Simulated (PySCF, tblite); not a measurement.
# AlH₃: Lewis adducts, NMR shifts, part 3 of 3

tblite 0.8.0 and PySCF 2.14.0. Atoms count from 0. The steps go on from the part before.

## (30) Single point (C₅H₈AlN): wB97X-D3(BJ)/ma-def2-TZVP

Geometry: PBE0-D3(BJ)/ma-def2-SVP.

The job: settings as JSON, then the geometry in Å.

```
{"job": {"kind": "sp", "xc": "wB97X", "basis": "ma-def2-TZVP", "d3": "d3bj", "grid": 2}, "charge": 0, "multiplicity": 1}
Al     0.013551    -0.033771     0.023256
H      1.464431    -0.602684    -0.373356
H     -1.226806    -1.002981    -0.305823
H     -0.225032     1.554569    -0.081220
N      0.089508    -0.206977     2.069039
C      0.282917    -1.411822     2.620900
C      0.342584    -1.592743     3.995980
C      0.195126    -0.480593     4.823699
C     -0.005880     0.769639     4.244735
C     -0.052570     0.863959     2.858304
H      0.391860    -2.248432     1.925113
H      0.502095    -2.591235     4.405947
H      0.237308    -0.589003     5.910187
H     -0.125767     1.667078     4.853650
H     -0.207295     1.815869     2.343151
```

Standard output:

```text
coarse grid: 13080 points
cycle   1  E = -492.7471124362  dE =  1.163e+00  |g| = 3.240e-01  |ddm| = 4.209e+00
cycle   2  E = -492.7799007994  dE = -3.279e-02  |g| = 1.582e-01  |ddm| = 1.787e+00
cycle   3  E = -492.7847980908  dE = -4.897e-03  |g| = 5.690e-02  |ddm| = 4.642e-01
cycle   4  E = -492.7856151133  dE = -8.170e-04  |g| = 1.302e-02  |ddm| = 2.732e-01
cycle   5  E = -492.7856531042  dE = -3.799e-05  |g| = 3.865e-03  |ddm| = 4.792e-02
cycle   6  E = -492.7856574635  dE = -4.359e-06  |g| = 1.141e-03  |ddm| = 1.105e-02
final grid: 121904 points
cycle   7  E = -492.7661982122  dE = -4.701e-05  |g| = 3.233e-03  |ddm| = 1.932e-01
cycle   8  E = -492.7661993230  dE = -1.111e-06  |g| = 1.647e-03  |ddm| = 3.224e-02
cycle   9  E = -492.7661996957  dE = -3.727e-07  |g| = 4.669e-04  |ddm| = 7.413e-03
cycle  10  E = -492.7661997380  dE = -4.230e-08  |g| = 2.169e-04  |ddm| = 2.396e-03
cycle  11  E = -492.7661997488  dE = -1.072e-08  |g| = 3.786e-05  |ddm| = 1.827e-03
cycle  12  E = -492.7661997492  dE = -4.812e-10  |g| = 1.158e-05  |ddm| = 3.607e-04
converged SCF energy = -492.7661997492
```

Run time: 28 s. Hardware: 1 thread of Arm Neoverse V2, shared host; peak memory 1.3 GiB.

## (31) Single point (C₅H₅N): wB97X-D3(BJ)/ma-def2-TZVP

Geometry: PBE0-D3(BJ)/ma-def2-SVP.

The job: settings as JSON, then the geometry in Å.

```
{"job": {"kind": "sp", "xc": "wB97X", "basis": "ma-def2-TZVP", "d3": "d3bj", "grid": 2}, "charge": 0, "multiplicity": 1}
N     -1.575097    -0.277101    -0.003230
C     -0.700341    -1.280400     0.004951
C      0.683027    -1.095385     0.004085
C      1.176208     0.207277    -0.005810
C      0.267726     1.263186    -0.014406
C     -1.095650     0.964622    -0.012677
H     -1.121415    -2.292274     0.012693
H      1.353770    -1.957162     0.011106
H      2.252755     0.396779    -0.006788
H      0.604063     2.302161    -0.022385
H     -1.836704     1.772124    -0.019367
```

Standard output:

```text
coarse grid: 9592 points
cycle   1  E = -248.4690523461  dE =  1.270e+00  |g| = 3.193e-01  |ddm| = 2.706e+00
cycle   2  E = -248.4855245800  dE = -1.647e-02  |g| = 2.671e-01  |ddm| = 6.406e-01
cycle   3  E = -248.4986514114  dE = -1.313e-02  |g| = 5.623e-02  |ddm| = 2.011e-01
cycle   4  E = -248.4993754530  dE = -7.240e-04  |g| = 1.977e-02  |ddm| = 9.795e-02
cycle   5  E = -248.4994718599  dE = -9.641e-05  |g| = 6.488e-03  |ddm| = 2.901e-02
cycle   6  E = -248.4994845544  dE = -1.269e-05  |g| = 1.369e-03  |ddm| = 1.010e-02
cycle   7  E = -248.4994854823  dE = -9.279e-07  |g| = 6.880e-04  |ddm| = 4.314e-03
final grid: 93896 points
cycle   8  E = -248.4795273899  dE = -4.016e-05  |g| = 2.226e-03  |ddm| = 7.064e-02
cycle   9  E = -248.4795283505  dE = -9.606e-07  |g| = 1.237e-03  |ddm| = 5.730e-03
cycle  10  E = -248.4795286834  dE = -3.329e-07  |g| = 2.668e-04  |ddm| = 1.231e-03
cycle  11  E = -248.4795287019  dE = -1.850e-08  |g| = 1.354e-04  |ddm| = 5.515e-04
cycle  12  E = -248.4795287058  dE = -3.876e-09  |g| = 2.569e-05  |ddm| = 1.438e-04
converged SCF energy = -248.4795287058
```

Wall time 12 s (1 thread of Arm Neoverse V2, shared host); peak memory 0.97 GiB.

## (32) Single point (C₅H₈AlN): wB97X-D3(BJ)/ma-def2-TZVP in dichloromethane

Geometry: PBE0-D3(BJ)/ma-def2-SVP.

The job: settings as JSON, then the geometry in Å.

```
{"job": {"kind": "sp", "xc": "wB97X", "basis": "ma-def2-TZVP", "d3": "d3bj", "grid": 2, "solvent": "dichloromethane"}, "charge": 0, "multiplicity": 1}
Al     0.013551    -0.033771     0.023256
H      1.464431    -0.602684    -0.373356
H     -1.226806    -1.002981    -0.305823
H     -0.225032     1.554569    -0.081220
N      0.089508    -0.206977     2.069039
C      0.282917    -1.411822     2.620900
C      0.342584    -1.592743     3.995980
C      0.195126    -0.480593     4.823699
C     -0.005880     0.769639     4.244735
C     -0.052570     0.863959     2.858304
H      0.391860    -2.248432     1.925113
H      0.502095    -2.591235     4.405947
H      0.237308    -0.589003     5.910187
H     -0.125767     1.667078     4.853650
H     -0.207295     1.815869     2.343151
```

Standard output:

```text
final grid: 121904 points
cycle   1  E = -492.7810596198  dE = -1.634e-03  |g| = 2.057e-02  |ddm| = 1.187e+00
cycle   2  E = -492.7812395732  dE = -1.800e-04  |g| = 1.623e-02  |ddm| = 3.600e-01
cycle   3  E = -492.7813090867  dE = -6.951e-05  |g| = 5.449e-03  |ddm| = 6.463e-02
cycle   4  E = -492.7813262369  dE = -1.715e-05  |g| = 1.257e-03  |ddm| = 1.096e-01
cycle   5  E = -492.7813267888  dE = -5.519e-07  |g| = 3.940e-04  |ddm| = 1.262e-02
cycle   6  E = -492.7813268581  dE = -6.929e-08  |g| = 1.181e-04  |ddm| = 5.875e-03
cycle   7  E = -492.7813268662  dE = -8.108e-09  |g| = 3.950e-05  |ddm| = 1.800e-03
converged SCF energy = -492.7813268662
```

Run time: 25 s. Hardware: 1 thread of Arm Neoverse V2, shared host; peak memory 1.6 GiB.

## (33) Single point (C5H5N): wB97X-D3(BJ)/ma-def2-TZVP in dichloromethane

Geometry: PBE0-D3(BJ)/ma-def2-SVP.

The job: settings as JSON, then the geometry in Å.

```
{"job": {"kind": "sp", "xc": "wB97X", "basis": "ma-def2-TZVP", "d3": "d3bj", "grid": 2, "solvent": "dichloromethane"}, "charge": 0, "multiplicity": 1}
N     -1.575097    -0.277101    -0.003230
C     -0.700341    -1.280400     0.004951
C      0.683027    -1.095385     0.004085
C      1.176208     0.207277    -0.005810
C      0.267726     1.263186    -0.014406
C     -1.095650     0.964622    -0.012677
H     -1.121415    -2.292274     0.012693
H      1.353770    -1.957162     0.011106
H      2.252755     0.396779    -0.006788
H      0.604063     2.302161    -0.022385
H     -1.836704     1.772124    -0.019367
```

Standard output:

```text
final grid: 93896 points
cycle   1  E = -248.4858678678  dE = -7.945e-04  |g| = 2.337e-02  |ddm| = 2.508e-01
cycle   2  E = -248.4859334421  dE = -6.557e-05  |g| = 2.283e-02  |ddm| = 8.817e-02
cycle   3  E = -248.4860474777  dE = -1.140e-04  |g| = 3.208e-03  |ddm| = 1.904e-02
cycle   4  E = -248.4860542851  dE = -6.807e-06  |g| = 1.425e-03  |ddm| = 2.440e-02
cycle   5  E = -248.4860553185  dE = -1.033e-06  |g| = 2.855e-04  |ddm| = 7.898e-03
cycle   6  E = -248.4860553752  dE = -5.665e-08  |g| = 1.095e-04  |ddm| = 1.254e-03
cycle   7  E = -248.4860553827  dE = -7.513e-09  |g| = 4.817e-05  |ddm| = 5.242e-04
converged SCF energy = -248.4860553827
```

It took 11 s on 1 thread of Arm Neoverse V2, shared host; peak memory 1.2 GiB.

## (34) Lewis adducts: wB97X-D3(BJ)/ma-def2-TZVP

This step combines the energies above: geometries from PBE0-D3(BJ)/ma-def2-SVP, zero-point and thermal terms from GFN2-xTB.

The job: settings as JSON, then the geometry in Å.

```
{"job": {"kind": "la", "atoms": [0], "partners": ["H-", "F-", "Br-", "pyridine"], "geom": {"xc": "PBE0", "basis": "ma-def2-SVP", "d3": "d3bj", "grid": 1}, "level": {"xc": "wB97X", "basis": "ma-def2-TZVP", "d3": "d3bj", "solvents": ["dichloromethane"]}}, "charge": 0, "multiplicity": 1}
Al     0.005023     0.002228    -0.011489
H      1.587996    -0.148016    -0.025993
H     -0.916752    -1.293401     0.008774
H     -0.655996     1.448460    -0.017229
```

Output (the driver's rows laid out field by field):

```text
Lewis adducts, wB97X-D3(BJ)/ma-def2-TZVP // PBE0-D3(BJ)/ma-def2-SVP

row 1
  formula                 AlH4
  charge                  -1
  multiplicity            1
  smiles                  [AlH4-]
  kept                    yes
  pieces                  1
  point_group             Td
  partner                 H-
  start_atom              0
  bound_to                0 Al 1.651
  nearest                 0 Al 1.651
  parent_bonds_kept       yes
  electronic              310.72
  enthalpy                305.48
  free_energy             273.75
  solution                dichloromethane 213.3
  partner_charge          -0.28

row 2
  formula                 AlFH3
  charge                  -1
  multiplicity            1
  smiles                  [F][AlH3-]
  kept                    yes
  pieces                  1
  point_group             C3v
  partner                 F-
  start_atom              0
  bound_to                0 Al 1.752
  nearest                 0 Al 1.752
  parent_bonds_kept       yes
  electronic              373.9
  enthalpy                373.77
  free_energy             341.99
  solution                dichloromethane 246.06
  partner_charge          -0.659

row 3
  formula                 AlBrH3
  charge                  -1
  multiplicity            1
  smiles                  [AlH3-][Br]
  kept                    yes
  pieces                  1
  point_group             C3v
  partner                 Br-
  start_atom              0
  bound_to                0 Al 2.44
  nearest                 0 Al 2.44
  parent_bonds_kept       yes
  electronic              203.15
  enthalpy                203.66
  free_energy             173.41
  solution                dichloromethane 133.63
  partner_charge          -0.529

row 4
  formula                 C5H8AlN
  charge                  0
  multiplicity            1
  smiles                  [AlH3-][n+]1ccccc1
  kept                    yes
  pieces                  1
  point_group             Cs
  partner                 pyridine
  start_atom              0
  bound_to                0 Al 2.055
  nearest                 0 Al 2.055
  parent_bonds_kept       yes
  electronic              141.87
  enthalpy                136.23
  free_energy             96.99
  solution                dichloromethane 142.72
  partner_charge          0.283
```

Run time: 2.8 min. Hardware: 1 thread of Arm Neoverse V2, shared host; peak memory 1.2 GiB.

Some single points behind these values are not shown above.

Energy given off on binding (kJ/mol, gas phase, 298 K for the thermal columns):

```tsv
partner	nearest atom	electronic	enthalpy	free energy
H-	Al0, 1.65 Å	310.7	305.5	273.8
F-	Al0, 1.75 Å	373.9	373.8	342.0
Br-	Al0, 2.44 Å	203.2	203.7	173.4
pyridine	Al0, 2.06 Å	141.9	136.2	97.0
```

Enthalpies in a continuum (kJ/mol, same sign): dichloromethane: H- 213.3, F- 246.1, Br- 133.6, pyridine 142.7.

## (35) NMR shifts: GIAO PBE0/pcSseg-1

The job: settings as JSON, then the geometry in Å.

```
{"job": {"kind": "nmr", "xc": "PBE0", "basis": "pcSseg-1", "pop": false}, "charge": 0, "multiplicity": 1}
Al     0.005023     0.002228    -0.011489
H      1.587996    -0.148016    -0.025993
H     -0.916752    -1.293401     0.008774
H     -0.655996     1.448460    -0.017229
```

With the program's defaults for keys left out, this is: GIAO PBE0/pcSseg-1 NMR shielding, non-relativistic, gas phase.

Standard output:

```text
coarse grid: 3488 points
cycle   1  E = -244.0516596110  dE = -2.683e-01  |g| = 1.317e-01  |ddm| = 1.599e+00
cycle   2  E = -244.0569022101  dE = -5.243e-03  |g| = 5.828e-02  |ddm| = 2.162e-01
cycle   3  E = -244.0576178625  dE = -7.157e-04  |g| = 8.744e-03  |ddm| = 7.257e-02
cycle   4  E = -244.0576259876  dE = -8.125e-06  |g| = 8.940e-04  |ddm| = 6.815e-03
final grid: 28008 points
cycle   5  E = -244.0629377319  dE = -6.348e-07  |g| = 3.534e-04  |ddm| = 1.674e-03
cycle   6  E = -244.0629377392  dE = -7.211e-09  |g| = 1.315e-04  |ddm| = 1.820e-04
cycle   7  E = -244.0629377401  dE = -9.449e-10  |g| = 6.989e-06  |ddm| = 2.702e-05
converged SCF energy = -244.0629377401

GIAO shielding tensors (ppm)
atom      isotropic    diamagn.    paramagn.     s11        s22        s33       span
  0 Al     277.642     793.005    -515.363    211.131    211.145    410.649    199.519
  1 H       25.814      27.917      -2.103     24.146     25.126     28.170      4.024
  2 H       25.814      27.917      -2.103     24.145     25.126     28.169      4.024
  3 H       25.814      27.918      -2.104     24.146     25.126     28.170      4.025
```

Wall time 0.38 s (1 thread of Arm Neoverse V2, shared host).

No reference compound was run at this level, so shieldings alone are listed. Atoms listed in one row are averaged.

```tsv
atoms	environment	σ (ppm)
H1, H2, H3	hydrogen on an aluminium	25.81
Al0	aluminium bonded to 3 H	277.6
```

## (36) NMR shifts (AlH₄−): GIAO PBE0/pcSseg-1

The job: settings as JSON, then the geometry in Å.

```
{"job": {"kind": "nmr", "xc": "PBE0", "basis": "pcSseg-1", "pop": false}, "charge": -1, "multiplicity": 1}
Al     0.021432    -0.030089     0.300891
H      1.558807    -0.144101    -0.291296
H     -0.887492    -1.279885    -0.281649
H     -0.645703     1.404061    -0.174017
H      0.060492    -0.100052     1.950430
```

Method: GIAO PBE0/pcSseg-1 NMR shielding, non-relativistic, gas phase.

Standard output:

```text
coarse grid: 4104 points
cycle   1  E = -244.6836613933  dE = -4.079e-01  |g| = 1.803e-01  |ddm| = 1.673e+00
cycle   2  E = -244.7018217987  dE = -1.816e-02  |g| = 6.729e-02  |ddm| = 5.477e-01
cycle   3  E = -244.7041677725  dE = -2.346e-03  |g| = 1.752e-02  |ddm| = 1.458e-01
cycle   4  E = -244.7042402855  dE = -7.251e-05  |g| = 2.346e-03  |ddm| = 2.282e-02
cycle   5  E = -244.7042407257  dE = -4.402e-07  |g| = 3.400e-04  |ddm| = 2.124e-03
final grid: 33384 points
cycle   6  E = -244.7098339277  dE = -7.740e-07  |g| = 7.000e-04  |ddm| = 1.841e-03
cycle   7  E = -244.7098339533  dE = -2.553e-08  |g| = 3.489e-04  |ddm| = 4.185e-04
cycle   8  E = -244.7098339624  dE = -9.096e-09  |g| = 1.214e-05  |ddm| = 1.782e-04
cycle   9  E = -244.7098339624  dE = -6.310e-11  |g| = 2.805e-06  |ddm| = 2.653e-05
converged SCF energy = -244.7098339624

GIAO shielding tensors (ppm)
atom      isotropic    diamagn.    paramagn.     s11        s22        s33       span
  0 Al     489.260     794.319    -305.059    489.216    489.253    489.311      0.096
  1 H       28.137      29.144      -1.007     26.511     26.511     31.388      4.877
  2 H       28.136      29.143      -1.006     26.511     26.511     31.387      4.877
  3 H       28.136      29.142      -1.006     26.511     26.511     31.387      4.877
  4 H       28.136      29.154      -1.018     26.510     26.511     31.388      4.877
```

It took 0.53 s on 1 thread of Arm Neoverse V2, shared host.

No reference compound was run at this level, so shieldings alone are listed. Atoms listed in one row are averaged.

```tsv
atoms	environment	σ (ppm)
H1, H2, H3, H4	hydrogen on an aluminium	28.14
Al0	aluminium bonded to 4 H	489.3
```

## (37) NMR shifts (AlH₃F−): GIAO PBE0/pcSseg-1

The job: settings as JSON, then the geometry in Å.

```
{"job": {"kind": "nmr", "xc": "PBE0", "basis": "pcSseg-1", "pop": false}, "charge": -1, "multiplicity": 1}
Al     0.044066     0.022215    -0.351028
H      1.592091    -0.118916     0.187394
H     -0.861632    -1.258855     0.142516
H     -0.620084     1.436593     0.162752
F      0.069428     0.031838    -2.102888
```

Method: GIAO PBE0/pcSseg-1 NMR shielding, non-relativistic, gas phase.

Standard output:

```text
coarse grid: 4576 points
cycle   1  E = -343.8567654238  dE = -3.275e-01  |g| = 6.270e-01  |ddm| = 1.737e+00
cycle   2  E = -343.7750539000  dE =  8.171e-02  |g| = 1.010e+00  |ddm| = 1.252e+00
cycle   3  E = -343.9277741014  dE = -1.527e-01  |g| = 3.263e-02  |ddm| = 7.787e-01
cycle   4  E = -343.9281463204  dE = -3.722e-04  |g| = 9.158e-03  |ddm| = 5.676e-02
cycle   5  E = -343.9281690278  dE = -2.271e-05  |g| = 2.300e-03  |ddm| = 1.415e-02
cycle   6  E = -343.9281698388  dE = -8.110e-07  |g| = 1.759e-04  |ddm| = 1.971e-03
final grid: 39616 points
cycle   7  E = -343.9445268122  dE = -4.314e-06  |g| = 1.347e-03  |ddm| = 3.560e-03
cycle   8  E = -343.9445266852  dE =  1.270e-07  |g| = 1.556e-03  |ddm| = 1.446e-03
cycle   9  E = -343.9445270063  dE = -3.211e-07  |g| = 2.432e-04  |ddm| = 9.878e-04
cycle  10  E = -343.9445270138  dE = -7.446e-09  |g| = 1.875e-05  |ddm| = 1.333e-04
cycle  11  E = -343.9445270138  dE = -5.122e-11  |g| = 2.338e-06  |ddm| = 1.916e-05
converged SCF energy = -343.9445270138

GIAO shielding tensors (ppm)
atom      isotropic    diamagn.    paramagn.     s11        s22        s33       span
  0 Al     453.724     791.964    -338.240    432.251    432.287    496.634     64.382
  1 H       27.128      29.067      -1.939     24.674     25.927     30.783      6.109
  2 H       27.131      29.084      -1.952     24.673     25.930     30.791      6.118
  3 H       27.129      29.075      -1.946     24.674     25.928     30.786      6.112
  4 F      403.734     472.144     -68.410    398.025    398.321    414.856     16.831
```

Wall time 0.92 s (1 thread of Arm Neoverse V2, shared host).

No reference compound was run at this level, so shieldings alone are listed. Atoms listed in one row are averaged.

```tsv
atoms	environment	σ (ppm)
H1, H2, H3	hydrogen on an aluminium bonded to F	27.13
Al0	aluminium bonded to F, 3 H	453.7
F4	fluorine bonded to Al	403.7
```

## (38) Spectra of the species

The job: settings as JSON, then the geometry in Å.

```
{"job": {"kind": "la", "atoms": [0], "partners": ["H-", "F-", "Br-", "pyridine"], "geom": {"xc": "PBE0", "basis": "ma-def2-SVP", "d3": "d3bj", "grid": 1}, "level": {"xc": "wB97X", "basis": "ma-def2-TZVP", "d3": "d3bj", "solvents": ["dichloromethane"]}, "spectra": true}, "charge": 0, "multiplicity": 1}
Al     0.005023     0.002228    -0.011489
H      1.587996    -0.148016    -0.025993
H     -0.916752    -1.293401     0.008774
H     -0.655996     1.448460    -0.017229
```

Standard output:

```text
nmr [AlH3] +0: GIAO PBE0/pcSseg-1 NMR shielding, non-relativistic, gas phase
nmr [AlH4-] -1: GIAO PBE0/pcSseg-1 NMR shielding, non-relativistic, gas phase
nmr [F][AlH3-] -1: GIAO PBE0/pcSseg-1 NMR shielding, non-relativistic, gas phase
```

It took 1.9 s on 1 thread of Arm Neoverse V2, shared host.

This step only lists the spectra that were run on the species above.

## (39) Single point (AlH3): wB97XX/def2-SVP

Geometry: PBE0-D3(BJ)/ma-def2-SVP.

The job: settings as JSON, then the geometry in Å.

```
{"job": {"kind": "sp", "xc": "wB97XX", "basis": "def2-SVP", "grid": 2}, "charge": 0, "multiplicity": 1}
Al     0.005023     0.002228    -0.011489
H      1.587996    -0.148016    -0.025993
H     -0.916752    -1.293401     0.008774
H     -0.655996     1.448460    -0.017229
```

Standard output:

```text
KeyError: "LibXCFunctional: name 'WB97XX' not found."
```

Hardware: 1 thread of Arm Neoverse V2, shared host.

Diagnosis: No functional is called wB97XX: the name is misspelt. Cure: type the name correctly.

## (40) Lewis adducts: wB97XX/def2-SVP

This step combines the energies above: geometries from PBE0-D3(BJ)/ma-def2-SVP, zero-point and thermal terms from GFN2-xTB.

The job: settings as JSON, then the geometry in Å.

```
{"job": {"kind": "la", "atoms": [0], "partners": ["H-", "F-", "Br-", "pyridine"], "geom": {"xc": "PBE0", "basis": "ma-def2-SVP", "d3": "d3bj", "grid": 1}, "level": {"xc": "wB97XX", "basis": "def2-SVP"}}, "charge": 0, "multiplicity": 1}
Al     0.005023     0.002228    -0.011489
H      1.587996    -0.148016    -0.025993
H     -0.916752    -1.293401     0.008774
H     -0.655996     1.448460    -0.017229
```

Standard output:

```text
Lewis adducts, wB97XX/def2-SVP // PBE0-D3(BJ)/ma-def2-SVP
```

It took 0.03 s on 1 thread of Arm Neoverse V2, shared host.


## (41) Results

The summary covers parts 1 to 3.

| quantity | value |
| --- | --- |
| strongest single infrared mode (GFN2-xTB) | 1761 cm⁻¹, 391 km/mol |
| zero-point energy (GFN2-xTB) | 10.8 kcal/mol |
| point group | D3h |
| rotational constants (main isotopes) | 132.24, 132.18, 66.10 GHz |
| binding enthalpy (−ΔH), H- (wB97X-D3(BJ)/ma-def2-TZVP) | 305.5 kJ/mol |
| binding enthalpy (−ΔH), F- (wB97X-D3(BJ)/ma-def2-TZVP) | 373.8 kJ/mol |
| binding enthalpy (−ΔH), Br- (wB97X-D3(BJ)/ma-def2-TZVP) | 203.7 kJ/mol |
| binding enthalpy (−ΔH), pyridine (wB97X-D3(BJ)/ma-def2-TZVP) | 136.2 kJ/mol |
| shieldings of H, Al (PBE0/pcSseg-1, a mean where the table joins atoms) | H1 25.8, Al0 277.6 ppm |
| runs | 2 failed, 0 ended on unsound input |

What this shows: No mode is imaginary among the 6: a minimum at this level. GFN2-xTB is a fitted tight-binding method: band positions and strengths are rough. Its intensities can rank the bands wrongly. Relaxing lowered the energy by 0.030 eV in 3 steps; the close pair that moved most is Al0–H2, from 1.553 to 1.590 Å (PBE0/ma-def2-SVP). No frequency check was run at this level, so the end point may be a saddle. Steps that list no spin-orbit terms leave them out, which matters at and beside the heavy atoms. At wB97X-D3(BJ)/ma-def2-TZVP the binding enthalpy (−ΔH) runs from 136.2 kJ/mol (pyridine) to 373.8 kJ/mol (F-). At PBE0/pcSseg-1: The widest tensor belongs to Al0: span 200 ppm, with a paramagnetic part of -515 ppm.
